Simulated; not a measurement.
# Cs: what a guessed cell relaxes into, part 2 of 3

Aim: relax a trial structure of Cs and see where it ends.

DFT PBE, scalar-relativistic, plane waves, PAW.

## Step 6: Rough relaxation on the coarse mesh (after the kick)

File input.yaml:

```yaml
crystal:
  lattice:
    - [9.4944567697, 0.0, 0.0]
    - [0.1422928382, 9.9786540008, 0.0]
    - [0.7549500998, 0.4288106396, 10.1478465805]
  atoms:
    - { symbol: Cs, position: [0.6665830806, 0.3106463195, 0.1959623367] }
    - { symbol: Cs, position: [0.762959795, 0.8062080126, 0.3852605773] }
    - { symbol: Cs, position: [0.7903365853, 0.3526049987, 0.695520753] }
    - { symbol: Cs, position: [0.7783497693, 0.8474934962, 0.8830970427] }
    - { symbol: Cs, position: [0.1597384877, 0.2127624959, 0.2816845833] }
    - { symbol: Cs, position: [0.2726481008, 0.7192837689, 0.1419531909] }
    - { symbol: Cs, position: [0.295280673, 0.1230918199, 0.7703774176] }
    - { symbol: Cs, position: [0.2741035082, 0.6279090884, 0.6461440983] }
basis:
  ecutwfc: 420
kpoints:
  mp_grid: { grid: [2, 2, 2] }
hamiltonian:
  xc: pbe
scf:
  occupations: { method: gaussian, width: 0.1 }
  lower_state_search: "off"
output:
  forces: true
  stress: true
  eigenvalues: true
relax:
  adjacent_minimum: "off"
  f_tol: 0.04
  max_steps: 70
  cell: { stress_tol: 0.4 }
```

Run with:

```bash
$ dft run input.yaml --threads 1 --pin off --max-ram 3072MiB --backend cpu --events-out ev --progress --plain --runs-dir out
```

The log of the run:

```text
Warning: RAYON_NUM_THREADS=1 ignored (pool sized by the plan → 1); use --threads N
Engine: dft, aarch64-unknown-linux-gnu
Pseudopotentials: kind: paw
Pseudopotential: Cs, paw, valence charge 9, recommended cutoff 420 eV (normal), Cs.paw
Functional definition: PBE
  parameter kappa = 0.804
  parameter beta = 0.06672455060314922
  exchange = pbe_x(kappa = kappa, mu = beta*pi^2/3)
  correlation = pbe_c(beta = beta)
Crystal: 8 atoms, lattice volume = 961.426 Å³
Basis set: ecut = 420 eV, 18795 PW (Γ), exchange–correlation on 128×144×144 points (8 copies of the dense FFT grid, shifted against one another)
Bands: 44, of which v1, the nominal top of the filled ones, is band 36 counted from 1 (35 counted from 0)
Symmetry: 1 space group operations
Space group: P1 (ITA 1), of the structure as read, at distance tolerance 9.9e-5 Å
k-points: 8
Non-local potential: Cs, projectors of the file, l = 0: 3, l = 1: 2, l = 2: 2, l = 3: 2
PAW form: soft (Blöchl's): semilocal exchange-correlation on the pseudo side does not see the compensation charge
PAW one-centre angular grid: Cs, 194 points (default); XC on 64 Gauss nodes
Initial density: superposition of atomic densities (neutral atoms: chi_scale 0, normalization atom), corrected by the library's trained network
Initial wavefunctions: pseudopotential atomic-orbital guess
Functional: x = pbe(κ = 0.804, μ = 0.2195149727645171), c = pbe(β = 0.06672455060314922)
SCF iter   1: F=—  HF=-45366.016050 eV  |F-HF|=—  |Δ(HF+E_count)|=         —  Δρ=8.60e-4  dr2=6.41e-2  ethr=1.77e-3  ⟨swp⟩=14.0  Hψ=1824  notcnv=0
preconditioner: auto → Kerker (q_TF=auto, 1.771 Å⁻¹)  [metal: Δε(μ)=0.076 eV  Ē_g=1.234 eV  σ=0.100 eV  W_gap=0.39  n_scr=84 (ndim 8)  ℏωp=3.4 eV  f_vac=0.000  D(μ)=6.45/eV (n_scr^D=22)]
SCF iter   2: F=—  HF=-45366.013995 eV  |F-HF|=—  |Δ(HF+E_count)|=   2.05e-3  Δρ=6.36e-4  dr2=4.01e-2  ethr=8.90e-5  ⟨swp⟩=2.2  Hψ=439  notcnv=0
SCF iter   3: F=—  HF=-45366.008570 eV  |F-HF|=—  |Δ(HF+E_count)|=   5.43e-3  Δρ=3.04e-4  dr2=9.92e-3  ethr=5.57e-5  ⟨swp⟩=1.8  Hψ=362  notcnv=0
SCF iter   4: F=—  HF=-45366.007074 eV  |F-HF|=—  |Δ(HF+E_count)|=   1.50e-3  Δρ=9.81e-5  dr2=3.03e-4  ethr=1.38e-5  ⟨swp⟩=3.2  Hψ=682  notcnv=0
SCF iter   5: F=—  HF=-45366.007163 eV  |F-HF|=—  |Δ(HF+E_count)|=   8.93e-5  Δρ=3.51e-5  dr2=6.52e-5  ethr=4.21e-7  ⟨swp⟩=2.1  Hψ=626  notcnv=0
SCF iter   6: F=—  HF=-45366.007354 eV  |F-HF|=—  |Δ(HF+E_count)|=   1.91e-4  Δρ=1.30e-5  dr2=9.60e-6  ethr=9.05e-8  ⟨swp⟩=3.1  Hψ=683  notcnv=0
SCF iter   7: F=—  HF=-45366.007355 eV  |F-HF|=—  |Δ(HF+E_count)|=   1.33e-6  Δρ=5.04e-6  dr2=1.68e-6  ethr=1.33e-8  ⟨swp⟩=2.0  Hψ=382  notcnv=0
SCF iter   8: F=—  HF=-45366.007355 eV  |F-HF|=—  |Δ(HF+E_count)|=   1.46e-7  Δρ=1.61e-6  dr2=1.35e-7  ethr=2.34e-9  ⟨swp⟩=3.2  Hψ=682  notcnv=0
SCF iter   9: F=-45366.007355 eV  HF=-45366.007355 eV  |F-HF|=5.75e-10  |Δ(HF+E_count)|=   5.57e-9  Δρ=5.94e-7  dr2=1.64e-8  ethr=1.39e-10  ⟨swp⟩=16.1  Hψ=2129  notcnv=0
SCF 1 converged in 9 iterations: F = -45366.007355 eV  dr2 = 1.64e-8
relax step   1: F+E_penalty+E_count = -45366.00735510 eV  Δ(F+E_penalty+E_count) = +0.000e0 eV  max|allowed force component| = 3.511e-2 eV/Å  Δτ_max = 0.0000 Å  P = -0.006 GPa  Ω = 961.426 Å³  (9 SCF iters, dr2 threshold 1.00e-7 eV, accepted)
Initial density: handed on by an earlier stage of this run
Initial wavefunctions: pseudopotential atomic-orbital guess (no wavefunctions were taken with the density)
iter 1 solved again at ethr=8.25e-7 eV; its pass at ethr=3.10e-3 eV (dr2=5.94e-4 eV) is discarded
SCF iter   1: F=—  HF=-45366.007165 eV  |F-HF|=—  |Δ(HF+E_count)|=         —  Δρ=7.09e-7  dr2=2.01e-8  ethr=8.25e-7  ⟨swp⟩=7.4  Hψ=3218  notcnv=0
eigensolver tolerance schedule: the retry pair's looser diagonalisation over-reported the residual by 29524.29 of it (diagonalisation noise at an unbounded share of the residual, at the tolerance the schedule requests for it); recorded, not acted on — ethr = c·dr2/N_el stays at c = 1.0e-1
preconditioner: auto → Kerker (q_TF=auto, 1.771 Å⁻¹)  [metal: Δε(μ)=0.065 eV  Ē_g=1.234 eV  σ=0.100 eV  W_gap=0.33  n_scr=84 (ndim 8)  ℏωp=3.4 eV  f_vac=0.000  D(μ)=6.41/eV (n_scr^D=22)]
SCF iter   2: F=—  HF=-45366.007355 eV  |F-HF|=—  |Δ(HF+E_count)|=   1.90e-4  Δρ=5.13e-7  dr2=1.31e-8  ethr=2.80e-11  ⟨swp⟩=5.5  Hψ=1037  notcnv=0
SCF iter   3: F=—  HF=-45366.007355 eV  |F-HF|=—  |Δ(HF+E_count)|=   1.22e-9  Δρ=3.63e-7  dr2=8.15e-9  ethr=1.82e-11  ⟨swp⟩=1.0  Hψ=352  notcnv=0
SCF iter   4: F=-45366.007355 eV  HF=-45366.007355 eV  |F-HF|=9.46e-11  |Δ(HF+E_count)|=  4.29e-10  Δρ=1.09e-7  dr2=4.86e-10  ethr=7.11e-12  ⟨swp⟩=7.8  Hψ=1820  notcnv=0
SCF 2 converged in 4 iterations: F = -45366.007355 eV  dr2 = 4.86e-10
relax step   2: F+E_penalty+E_count = -45366.00735510 eV  Δ(F+E_penalty+E_count) = -3.682e-9 eV  max|allowed force component| = 3.511e-2 eV/Å  Δτ_max = 0.0000 Å  P = -0.006 GPa  Ω = 961.426 Å³  stress off target by 7.79e-2 GPa  SCF on the basis re-selected at this cell (its energy is not comparable with the rows above)  (4 SCF iters)
basis re-selected at this cell: Δ(F+E_penalty+E_count) = -3.682e-9 eV, ΔP = +0.000 GPa vs the last step (what re-selecting the basis moved, of the pressure what is left beyond the Pulay correction that the steps carried, after the strain that the cell walked since its last selection, with what the two solves' SCF thresholds leave and, on support functions, any second-order correction that the steps lacked; it is no measure of the basis error at this ecutwfc). This SCF's stress stands 7.79e-2 GPa from its target on what of the cell is left free (relax.cell.stress_tol is 4.00e-1 GPa) and its largest allowed force component is 3.51e-2 eV/Å (relax.f_tol is 4.00e-2 eV/Å): within both
SCF converged after 4 iterations
Free energy (F): -45366.007355 eV
Harris-Foulkes:  -45366.007355 eV  (|F-HF|=9.46e-11)
Internal energy: -45365.975314 eV  (E = F + TS)
E sigma→0 (E₀):  -45365.991335 eV
Entropy (-TS):   -0.032041 eV (-4.005 meV/atom)
Fermi energy:    2.148721 eV
--- Per-component energies (eV) ---
  E_band       = -753.441435
  E_kinetic    = 1125.247853
  E_local      = -3250.458909  (includes V_loc(G=0)·N_el)
  E_nonlocal   = 241.860713
  E_hartree    = 1146.131643
  E_xc         = -1382.551692
  E_vxc        = -995.728308  (∫ρ·V_xc dr)
  E_paw        = -40534.116388  (= ΣΔE_a)
  E_vpaw       = -166.626004  (= ΣTr[D̂ρ^β])
  E_aug_tail   = -0.000011  (compensation charges beyond the density's cutoff)
  E_ewald      = -2712.088523
  E_smearing   = -0.032041  (= −TS)
  E_closure    = -0.000000  (closes the sum)
  Σ components = -45366.007355   (vs F -45366.007355, Δ=0.00e0)
--- Forces (eV/Å), atoms counted from 1 ---
  atom   1  Cs    -0.01938464     0.02842217    -0.01972672
  atom   2  Cs    -0.00209824     0.03102433     0.03510742
  atom   3  Cs     0.00063428    -0.00336805    -0.01635288
  atom   4  Cs     0.01639133    -0.00438133     0.02412671
  atom   5  Cs    -0.00091716    -0.02029404     0.00997098
  atom   6  Cs    -0.00459174    -0.02432980    -0.01849176
  atom   7  Cs     0.00333582     0.00031177     0.01051883
  atom   8  Cs     0.00663013    -0.00738511    -0.02515256
  max |Σ_I F_I| component: 2.20e-7 eV/Å
--- Stress (GPa, compression-positive) ---
       -0.022409      -0.002623      -0.047757
       -0.002623      -0.041410      -0.034712
       -0.047757      -0.034712       0.045821
  P = ⅓ Tr σ = -0.0060 GPa (-0.060 kbar)
--- Band table (eV; the first three rows and the last of 8) ---
  k-point 0: bands = ["-21.8842", "-21.8669", "-21.8579", "-21.8503", "-21.8428", "-21.8409", "-21.8327", "-21.8201", "-8.7848", "-8.7393", "-8.7273", "-8.7239", "-8.7172", "-8.7082", "-8.7034", "-8.7029", "-8.6942", "-8.6782", "-8.6612", "-8.6447", "-8.6374", "-8.6290", "-8.6238", "-8.6206", "-8.6136", "-8.6103", "-8.6070", "-8.6046", "-8.6022", "-8.5935", "-8.5893", "-8.5766", "0.4185", "1.9150", "1.9509", "1.9816", "2.2205", "2.3149", "2.5534", "2.6705", "2.7835", "2.8209", "2.9523", "3.0280"]
  k-point 1: bands = ["-21.8841", "-21.8668", "-21.8575", "-21.8505", "-21.8431", "-21.8405", "-21.8328", "-21.8204", "-8.7855", "-8.7299", "-8.7243", "-8.7091", "-8.6948", "-8.6899", "-8.6861", "-8.6781", "-8.6773", "-8.6672", "-8.6591", "-8.6555", "-8.6495", "-8.6464", "-8.6403", "-8.6361", "-8.6282", "-8.6249", "-8.6171", "-8.6115", "-8.6057", "-8.6001", "-8.5928", "-8.5884", "0.8852", "0.9022", "2.2378", "2.3003", "2.4154", "2.4425", "2.4815", "2.5884", "2.6152", "2.7890", "2.8550", "3.0980"]
  k-point 2: bands = ["-21.8841", "-21.8669", "-21.8580", "-21.8496", "-21.8435", "-21.8409", "-21.8325", "-21.8202", "-8.7851", "-8.7372", "-8.7325", "-8.7223", "-8.7078", "-8.7057", "-8.6908", "-8.6843", "-8.6729", "-8.6596", "-8.6567", "-8.6508", "-8.6472", "-8.6452", "-8.6306", "-8.6282", "-8.6263", "-8.6192", "-8.6084", "-8.6063", "-8.6028", "-8.6022", "-8.5960", "-8.5777", "0.8998", "0.9195", "2.0876", "2.3578", "2.3747", "2.4434", "2.5159", "2.5799", "2.6540", "2.7021", "2.7710", "3.0112"]
  k-point 7: bands = ["-21.8829", "-21.8679", "-21.8575", "-21.8496", "-21.8437", "-21.8408", "-21.8328", "-21.8206", "-8.7254", "-8.7230", "-8.7076", "-8.6983", "-8.6914", "-8.6893", "-8.6854", "-8.6790", "-8.6743", "-8.6720", "-8.6618", "-8.6553", "-8.6524", "-8.6476", "-8.6452", "-8.6394", "-8.6307", "-8.6293", "-8.6254", "-8.6221", "-8.6172", "-8.6133", "-8.6098", "-8.6084", "1.6557", "1.7025", "1.7125", "1.7858", "1.8025", "1.8470", "1.8803", "1.9328", "3.1656", "3.1869", "3.2751", "3.2908"]
--- Relaxed structure (1 steps of the walk, 1 accepted, 1 SCFs on fresh bases) ---
  F+E_penalty+E_count = -45366.00735510 eV   max|allowed force component| = 3.511e-2 eV/Å   (the final SCF, on the basis selected at the relaxed cell)
  cell:  # Å, volume = 961.4263 Å³
    - [9.4944567697, 0.0, 0.0]
    - [0.1422928382, 9.9786540008, 0.0]
    - [0.7549500998, 0.4288106396, 10.1478465805]
  atoms:
    - { symbol: Cs, position: [0.6665830806, 0.3106463195, 0.1959623367] }
    - { symbol: Cs, position: [0.762959795, 0.8062080125999999, 0.3852605773] }
    - { symbol: Cs, position: [0.7903365853, 0.3526049987, 0.695520753] }
    - { symbol: Cs, position: [0.7783497693000001, 0.8474934962000001, 0.8830970427] }
    - { symbol: Cs, position: [0.1597384877, 0.21276249589999996, 0.2816845833] }
    - { symbol: Cs, position: [0.27264810079999996, 0.7192837689, 0.1419531909] }
    - { symbol: Cs, position: [0.29528067299999994, 0.12309181989999998, 0.7703774176] }
    - { symbol: Cs, position: [0.2741035082, 0.6279090883999999, 0.6461440983] }
```

It took 91 s on 1 thread of Arm Neoverse N1, shared host; peak memory 0.99 GiB.

The steps of the relaxation:

| step | energy from step 1 (eV/cell) | largest force component (eV/Å) | pressure (GPa) | volume (Å³) |
| --- | --- | --- | --- | --- |
| 1 | 0.0000 | 0.0351 | -0.01 | 961.43 |
| 2 | 0.0000 | 0.0351 | -0.01 | 961.43 |

Step 1 is the start. Step 2 repeats the geometry before it on a plane-wave basis chosen anew for that cell, so its energy need not be comparable with the rows above.

|  | before | after | change |
| --- | --- | --- | --- |
| a (Å) | 9.494 | 9.494 | 0.0 % |
| b (Å) | 9.980 | 9.980 | 0.0 % |
| c (Å) | 10.185 | 10.185 | 0.0 % |
| volume (Å³/atom) | 120.18 | 120.18 | 0.0 % |
| shortest distance (Å) | 4.903 | 4.903 | 0.0 % |
| space group (0.01 Å) | P1 | P1 | same |

[end of part 2 of 3]
